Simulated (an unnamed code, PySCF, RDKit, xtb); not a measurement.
# C2H4FSi+: from the formula to a structure, part 2 of 2

Task: start from the formula C2H4FSi+ (charge +1), draw up candidate structures, narrow them down in stages, and characterise the one that lies lowest at 298.15 K.

xtb, the unnamed code and PySCF; isolated molecules. Earlier steps stand in the parts before.

### 12 The ranking

Energies in kcal/mol from c022a; G adds the thermal terms to the CCSD(T)/def2-TZVP energy.

```csv
label,SMILES,spin,B3LYP/6-31G*,HF/def2-TZVP,MP2/def2-TZVP,CCSD(T)/def2-TZVP,G,share at equilibrium,T1
c022a,C=C[SiH+]F,singlet,0.0,0.0,0.0,0.0,0.0,77.9 %,0.015
c022b,C=C[SiH+]F,singlet,0.1,0.4,0.8,0.7,0.7,22.1 %,0.015
c965b,[CH2][CH2].[F][Si] ‡,singlet,4.6,13.8,11.8,8.9,7.7,< 0.1 %,0.017
```

‡ marks the bonded skeleton alone, with all bonds drawn single: no Lewis structure was assigned that passes a check against the bond lengths.

Lowest found: c022a, `C=C[SiH+]F`, a singlet of point group Cs. Bond lengths: C1–C2 1.356 Å, C2–Si4 1.788 Å, F3–Si4 1.569 Å, C1–H5 1.089 Å, C1–H6 1.089 Å, C2–H7 1.088 Å, Si4–H8 1.470 Å. Angles: C1–C2–Si4 117.9°, C2–Si4–F3 120.6°, C1–C2–H7 121.3°, Si4–C2–H7 120.7°, C2–C1–H5 120.9°, C2–C1–H6 123.5°, C2–Si4–H8 124.8°, F3–Si4–H8 114.6°, H5–C1–H6 115.6°.

```xyz
8

C    -0.6879   -1.9366   -0.8038
C     0.3712   -1.5655   -1.5652
F     2.4797    0.4141   -1.9505
Si    1.2451   -0.0722   -1.1134
H    -1.2539   -2.8373   -1.0354
H    -1.0314   -1.3745    0.0637
H     0.6841   -2.1546   -2.4254
H     0.9004    0.7891    0.0265
```

### 13 Density, orbitals and dipole (PBE0/def2-TZVPD)

The input, input.yaml:

```yaml
crystal:
  periodic: [false, false, false]
  atoms:
    - {symbol: C, position_ang: [-0.687937, -1.936617, -0.803759]}
    - {symbol: C, position_ang: [0.371212, -1.565542, -1.565187]}
    - {symbol: F, position_ang: [2.479714, 0.414144, -1.950549]}
    - {symbol: Si, position_ang: [1.245068, -0.072190, -1.113375]}
    - {symbol: H, position_ang: [-1.253865, -2.837283, -1.035448]}
    - {symbol: H, position_ang: [-1.031444, -1.374470, 0.063737]}
    - {symbol: H, position_ang: [0.684079, -2.154610, -2.425369]}
    - {symbol: H, position_ang: [0.900413, 0.789082, 0.026525]}
basis:
  gaussian: {orbitals: def2-TZVPD}
output: {forces: true, orbitals: {seedname: orbitals}}
hamiltonian: {xc: pbe0}
total_charge: 1
```

Command:

```bash
$ dft run input.yaml --threads 1 --pin off --max-ram 2610MiB --events-out events.jsonl --progress --plain --runs-dir runs
```

Log, cut to the lines that bear on the results:

```text
Warning: RAYON_NUM_THREADS=1 ignored (pool sized by the plan → 1); use --threads N
Functional definition: PBE0
  name "PBE0"
[...]
1045 factors; their error is unknown
[...]
mean field -12719.79903460 eV, -467.4439927319 hartree, gradient 1.3e-5 eV, S^2 0.000000; 0 other end points of the search recorded, 0 dependent functions left out
[...]
reference -12719.79906768 eV, -467.4439939478 hartree; 19, 19 occupied and 174, 174 virtual orbitals, 1045 factors
[...]
Atom 3 at     1.245068    -0.072190    -1.113375 Å, force     0.460206    -0.005296    -0.481806 eV/Å
Atom 4 at    -1.253865    -2.837283    -1.035448 Å, force     0.050275     0.053835    -0.003528 eV/Å
Atom 5 at    -1.031444    -1.374470     0.063737 Å, force     0.065338     0.007627    -0.060876 eV/Å
Atom 6 at     0.684079    -2.154610    -2.425369 Å, force    -0.020600     0.041510     0.059349 eV/Å
Atom 7 at     0.900413     0.789082     0.026525 Å, force     0.026559     0.007675    -0.020297 eV/Å
Dipole moment:    -0.496877    -0.156427     0.372750 e Å
```

Wall time 18 s (1 thread of AMD EPYC (Zen 3), shared host); peak memory 0.39 GiB.

### 14 Frequencies after a tight-binding relaxation (GFN2-xTB)

The input, start.xyz:

```xyz
8
c022a
C     -0.687937    -1.936617    -0.803759
C      0.371212    -1.565542    -1.565187
F      2.479714     0.414144    -1.950549
Si     1.245068    -0.072190    -1.113375
H     -1.253865    -2.837283    -1.035448
H     -1.031444    -1.374470     0.063737
H      0.684079    -2.154610    -2.425369
H      0.900413     0.789082     0.026525
```

Command:

```bash
$ xtb start.xyz --gfn 2 --ohess tight --chrg 1
```

Log, cut to the lines that bear on the results:

```text
[...]
         ::                     SUMMARY                     ::
         :::::::::::::::::::::::::::::::::::::::::::::::::::::
         :: total energy             -12.343238397751 Eh    ::
         :: gradient norm              0.000514333687 Eh/a0 ::
         :: HOMO-LUMO gap              3.162552703369 eV    ::
         ::.................................................::
         :: SCC energy               -12.485933660509 Eh    ::
         :: -> isotropic ES            0.128133309055 Eh    ::
         :: -> anisotropic ES         -0.017409881784 Eh    ::
         :: -> anisotropic XC         -0.004965334579 Eh    ::
         :: -> dispersion             -0.003202344419 Eh    ::
         :: repulsion energy           0.142695262757 Eh    ::
         :: add. restraining           0.000000000000 Eh    ::
         :: total charge               1.000000000000 e     ::
         :::::::::::::::::::::::::::::::::::::::::::::::::::::
[...]
          | TOTAL ENERGY              -12.343238397751 Eh   |
          | TOTAL ENTHALPY            -12.285478813674 Eh   |
          | TOTAL FREE ENERGY         -12.320511709804 Eh   |
          | GRADIENT NORM               0.000514322657 Eh/α |
[...]
```

### 15 Electronic excitations (TD-B3LYP/def2-SVPD)

An in-house driver calls PySCF's response routines at TD-B3LYP/def2-SVPD; it has no typed input.

Log:

```text
coarse grid: 7368 points
cycle   1  E = -467.3385992653  dE =  5.661e-01  |g| = 5.632e-01  |ddm| = 3.757e+00
cycle   2  E = -467.2140632911  dE =  1.245e-01  |g| = 1.016e+00  |ddm| = 1.885e+00
cycle   3  E = -467.4113255456  dE = -1.973e-01  |g| = 8.867e-02  |ddm| = 1.059e+00
cycle   4  E = -467.4126755454  dE = -1.350e-03  |g| = 3.764e-02  |ddm| = 1.690e-01
cycle   5  E = -467.4130262251  dE = -3.507e-04  |g| = 1.001e-02  |ddm| = 4.904e-02
cycle   6  E = -467.4130537773  dE = -2.755e-05  |g| = 2.431e-03  |ddm| = 1.573e-02
cycle   7  E = -467.4130552865  dE = -1.509e-06  |g| = 9.262e-04  |ddm| = 3.637e-03
final grid: 67440 points
cycle   8  E = -467.4763946172  dE = -1.133e-05  |g| = 4.818e-03  |ddm| = 5.402e-02
cycle   9  E = -467.4763853529  dE =  9.264e-06  |g| = 7.789e-03  |ddm| = 1.292e-02
cycle  10  E = -467.4764004658  dE = -1.511e-05  |g| = 7.031e-04  |ddm| = 7.925e-03
cycle  11  E = -467.4764005807  dE = -1.149e-07  |g| = 1.523e-04  |ddm| = 8.896e-04
cycle  12  E = -467.4764005869  dE = -6.173e-09  |g| = 4.911e-05  |ddm| = 2.358e-04
cycle  13  E = -467.4764005873  dE = -3.949e-10  |g| = 2.401e-05  |ddm| = 7.140e-05
converged SCF energy = -467.4764005873

Static polarisability (au): isotropic 43.807, principal 29.569 40.385 61.467

Singlet excitations
state   eV       nm        f      main configurations
  1   5.3419    232.1   0.20400   H->L 0.93
  2   5.3431    232.0   0.00611   H-1->L 0.97
  3   7.0187    176.6   0.00571   H->L+1 0.67, H-2->L 0.32
  4   7.1211    174.1   0.01525   H-2->L 0.63, H->L+1 0.32
  5   7.8092    158.8   0.00142   H-3->L 0.82, H-1->L+2 0.09
  6   8.0404    154.2   0.00001   H-1->L+2 0.87
  7   8.0727    153.6   0.02072   H->L+3 0.91
  8   8.1082    152.9   0.18129   H->L+2 0.85

Triplet excitations (Tamm-Dancoff, eV): 3.4651 4.9439 5.9173
```

The roots found:

```csv
excited state,energy (eV),strength
1,5.342,0.2040
2,5.343,0.0061
3,7.019,0.0057
4,7.121,0.0152
5,7.809,0.0014
6,8.040,0.0000
7,8.073,0.0207
8,8.108,0.1813
```

### 16 NMR shieldings (GIAO PBE0/pcSseg-1)

An in-house driver calls PySCF's response routines at GIAO PBE0/pcSseg-1; it has no typed input.

Log:

```text
coarse grid: 7368 points
cycle   1  E = -467.2243182112  dE =  5.934e-01  |g| = 5.649e-01  |ddm| = 2.537e+00
cycle   2  E = -467.1424029759  dE =  8.192e-02  |g| = 9.364e-01  |ddm| = 1.070e+00
cycle   3  E = -467.2918668586  dE = -1.495e-01  |g| = 8.154e-02  |ddm| = 5.945e-01
cycle   4  E = -467.2929622599  dE = -1.095e-03  |g| = 3.072e-02  |ddm| = 9.043e-02
cycle   5  E = -467.2931747180  dE = -2.125e-04  |g| = 9.056e-03  |ddm| = 2.830e-02
cycle   6  E = -467.2931956988  dE = -2.098e-05  |g| = 1.745e-03  |ddm| = 8.417e-03
cycle   7  E = -467.2931961251  dE = -4.263e-07  |g| = 1.109e-03  |ddm| = 1.991e-03
final grid: 67440 points
cycle   8  E = -467.3223817552  dE = -1.280e-05  |g| = 5.751e-03  |ddm| = 1.213e-02
cycle   9  E = -467.3223727220  dE =  9.033e-06  |g| = 7.988e-03  |ddm| = 1.036e-02
cycle  10  E = -467.3223909998  dE = -1.828e-05  |g| = 8.992e-04  |ddm| = 6.594e-03
cycle  11  E = -467.3223911895  dE = -1.897e-07  |g| = 2.297e-04  |ddm| = 7.983e-04
cycle  12  E = -467.3223912022  dE = -1.275e-08  |g| = 4.195e-05  |ddm| = 1.811e-04
cycle  13  E = -467.3223912025  dE = -2.572e-10  |g| = 2.205e-05  |ddm| = 3.955e-05
converged SCF energy = -467.3223912025

GIAO shielding tensors (ppm)
atom      isotropic    diamagn.    paramagn.     s11        s22        s33       span
  0 C      -12.680     255.768    -268.448   -166.420    -52.891    181.271    347.692
  1 C       54.749     263.868    -209.118    -26.243     24.903    165.587    191.830
  2 F      229.211     464.425    -235.214     69.190    267.478    350.964    281.774
  3 Si     220.252     878.997    -658.745     81.084    243.030    336.643    255.559
  4 H       22.221      26.133      -3.912     17.997     22.734     25.932      7.935
  5 H       22.760      31.640      -8.880     16.535     24.412     27.333     10.798
  6 H       24.062      26.234      -2.172     22.541     23.198     26.447      3.906
  7 H       24.313      27.716      -3.403     21.067     22.159     29.713      8.646
```

Isotropic shieldings (absolute, not shifts):

```csv
atoms,shielding (ppm)
C1,-12.7
C2,54.7
F3,229.2
Si4,220.3
H5,22.22
H6,22.76
H7,24.06
H8,24.31
```

### 17 One electron fewer at the same geometry (PBE0/def2-TZVPD)

Changes to input.yaml since step 13:

```diff
@@ -1 +1,3 @@
+basis:
+  gaussian: {orbitals: def2-TZVPD}
 crystal:
@@ -11,6 +13,4 @@
     - {symbol: H, position_ang: [0.900413, 0.789082, 0.026525]}
-basis:
-  gaussian: {orbitals: def2-TZVPD}
-output: {forces: true, orbitals: {seedname: orbitals}}
+total_charge: 2
+magnetization: {spin_polarized: true, initial_magnetization: 1}
 hamiltonian: {xc: pbe0}
-total_charge: 1
```

Command:

```bash
$ dft run input.yaml --threads 1 --pin off --max-ram 2610MiB --events-out events.jsonl --progress --plain --runs-dir runs
```

Log, cut to the lines that bear on the results:

```text
Warning: RAYON_NUM_THREADS=1 ignored (pool sized by the plan → 1); use --threads N
[... 2 set-up lines as earlier in the session ...]
[...]
1045 factors; their error is unknown
[...]
mean field -12702.82667900 eV, -466.8202701682 hartree, gradient 4.6e-5 eV, S^2 0.752615; 2 other end points of the search recorded, 0 dependent functions left out
reference -12702.82670968 eV, -466.8202712954 hartree; 19, 18 occupied and 174, 175 virtual orbitals, 1045 factors
Total energy: -12702.82670968 eV, -466.8202712954 hartree
```

It took 32 s on 1 thread of AMD EPYC (Zen 3), shared host; peak memory 0.46 GiB.

Difference from the parent: 16.97 eV.

### 18 One electron more at the same geometry (PBE0/def2-TZVPD)

The input, input.yaml:

```yaml
crystal:
  periodic: [false, false, false]
  atoms:
    - symbol: C
      position_ang: [-0.687937, -1.936617, -0.803759]
    - symbol: C
      position_ang: [0.371212, -1.565542, -1.565187]
    - symbol: F
      position_ang: [2.479714, 0.414144, -1.950549]
    - symbol: Si
      position_ang: [1.245068, -0.072190, -1.113375]
    - symbol: H
      position_ang: [-1.253865, -2.837283, -1.035448]
    - symbol: H
      position_ang: [-1.031444, -1.374470, 0.063737]
    - symbol: H
      position_ang: [0.684079, -2.154610, -2.425369]
    - symbol: H
      position_ang: [0.900413, 0.789082, 0.026525]
basis:
  gaussian:
    orbitals: def2-TZVPD
magnetization:
  spin_polarized: true
  initial_magnetization: 1
hamiltonian:
  xc: pbe0
scf:
  lower_state_search: off
```

Command:

```bash
$ dft run input.yaml --threads 1 --pin off --max-ram 2610MiB --events-out events.jsonl --progress --plain --runs-dir runs
```

Log, cut to the lines that bear on the results:

```text
Warning: RAYON_NUM_THREADS=1 ignored (pool sized by the plan → 1); use --threads N
[... 2 set-up lines as earlier in the session ...]
[...]
1045 factors; their error is unknown
[...]
mean field -12726.51017421 eV, -467.6906225638 hartree, gradient 4.8e-6 eV, S^2 0.779924; 0 other end points of the search recorded, 0 dependent functions left out
reference -12726.51021159 eV, -467.6906239374 hartree; 20, 19 occupied and 173, 174 virtual orbitals, 1045 factors
Total energy: -12726.51021159 eV, -467.6906239374 hartree
Checks for a lower state left out: stability, starts, cluster_reference, orbital_swaps, neighbouring_geometries, increment
```

Wall time 17 s (1 thread of AMD EPYC (Zen 3), shared host); peak memory 0.45 GiB.

Parent less the species with the added electron: 6.71 eV.

### 19 The triplet at the same geometry (PBE0/def2-TZVPD)

The input, input.yaml:

```yaml
crystal:
  periodic: [false, false, false]
  atoms:
    - {symbol: C, position_ang: [-0.687937, -1.936617, -0.803759]}
    - {symbol: C, position_ang: [0.371212, -1.565542, -1.565187]}
    - {symbol: F, position_ang: [2.479714, 0.414144, -1.950549]}
    - {symbol: Si, position_ang: [1.245068, -0.072190, -1.113375]}
    - {symbol: H, position_ang: [-1.253865, -2.837283, -1.035448]}
    - {symbol: H, position_ang: [-1.031444, -1.374470, 0.063737]}
    - {symbol: H, position_ang: [0.684079, -2.154610, -2.425369]}
    - {symbol: H, position_ang: [0.900413, 0.789082, 0.026525]}
basis:
  gaussian: {orbitals: def2-TZVPD}
total_charge: 1
hamiltonian: {xc: pbe0}
magnetization: {spin_polarized: true, initial_magnetization: 2}
```

Command:

```bash
$ dft run input.yaml --threads 1 --pin off --max-ram 2610MiB --events-out events.jsonl --progress --plain --runs-dir runs
```

Log, cut to the lines that bear on the results:

```text
Warning: RAYON_NUM_THREADS=1 ignored (pool sized by the plan → 1); use --threads N
[... 2 set-up lines as earlier in the session ...]
[...]
1045 factors; their error is unknown
[...]
mean field -12716.38850809 eV, -467.3186581947 hartree, gradient 3.9e-5 eV, S^2 2.007869; 0 other end points of the search recorded, 0 dependent functions left out
reference -12716.38854287 eV, -467.3186594727 hartree; 20, 18 occupied and 173, 175 virtual orbitals, 1045 factors
Total energy: -12716.38854287 eV, -467.3186594727 hartree
```

It took 25 s on 1 thread of AMD EPYC (Zen 3), shared host; peak memory 0.46 GiB.

It lies 3.41 eV above the singlet.

### 20 Stability of the closed-shell solution (PBE0/def2-SVP)

The input, geometry.xyz:

```xyz
8

C     -0.687937    -1.936617    -0.803759
C      0.371212    -1.565542    -1.565187
F      2.479714     0.414144    -1.950549
Si     1.245068    -0.072190    -1.113375
H     -1.253865    -2.837283    -1.035448
H     -1.031444    -1.374470     0.063737
H      0.684079    -2.154610    -2.425369
H      0.900413     0.789082     0.026525
```

The input, input.py:

```python
from pyscf import gto, dft

mol = gto.M(
    atom='geometry.xyz',
    verbose=3,
    charge=1,
    basis='def2-svp',
    max_memory=1860,
)

myscf = dft.RKS(mol, xc='pbe0')
myscf = myscf.density_fit(auxbasis='def2-universal-jkfit')
myscf.max_cycle = 100
myscf.grids.level = 3
myscf.kernel()
if not myscf.converged:
    myscf = myscf.newton().run(myscf.mo_coeff, myscf.mo_occ)

e_final = myscf.e_tot
print('E(%s) = %.9f' % ('PBE0', e_final))
mo_i, mo_e, stable_i, stable_e = myscf.stability(internal=True, external=True, return_status=True)
print('stable: internal', stable_i, 'external', stable_e)
```

Command:

```bash
$ OMP_NUM_THREADS=1 python input.py
```

Log:

```text
converged SCF energy = -467.123965363029
E(PBE0) = -467.123965363
<class 'pyscf.df.df_jk.DFRKS'> wavefunction is stable in the internal stability analysis
<class 'pyscf.df.df_jk.DFRKS'> wavefunction is stable in the real -> complex stability analysis
<class 'pyscf.df.df_jk.DFRKS'> wavefunction is stable in the RHF/RKS -> UHF/UKS stability analysis
stable: internal True external True
```

### 21 Results

What follows sums up all 2 parts.

```
                                               quantity                                                                               value
                                 lowest structure found                                                             C=C[SiH+]F, singlet, Cs
                                          next finalist                                       C=C[SiH+]F, singlet, 0.7 kcal/mol higher in G
              share at equilibrium, among the finalists                                                                              77.9 %
                                                 funnel  59 starts, 36 minima at GFN2-xTB, 8 screening runs, 2 rescued, 4 relaxed, 3 ranked
harmonic wavenumbers, lowest and highest (B3LYP/6-31G*)                                                                   118 and 3251 cm⁻¹
                    rotational constants, same geometry                                                        0.9304, 0.1046, 0.09407 cm⁻¹
                          HOMO energy (PBE0/def2-TZVPD)                                                                           -14.68 eV
                          LUMO energy (PBE0/def2-TZVPD)                                                                            -8.65 eV
                        HOMO–LUMO gap (PBE0/def2-TZVPD)                                                                             6.02 eV
                 lowest excitation (TD-B3LYP/def2-SVPD)                                                                 5.34 eV (f = 0.204)
    lowest triplet excitation, same level, Tamm-Dancoff                                                                             3.47 eV
                             vertical ionisation energy                                                                            16.97 eV
         vertical recombination energy (electron added)                                                                             6.71 eV
                          vertical triplet less singlet                                                                            +3.41 eV
```

In words: `C=C[SiH+]F` comes out lowest. The next finalist is drawn with the same bonds. At 0.7 kcal/mol the two aren't resolved. B3LYP/6-31G*, HF/def2-TZVP and MP2/def2-TZVP already put its bonding pattern lowest among the structures in one piece. The search is not exhaustive (a finite list of starts, one conformer a finalist), so a lower isomer can't be ruled out. Patterns outside the rules of the enumeration were met only by chance.
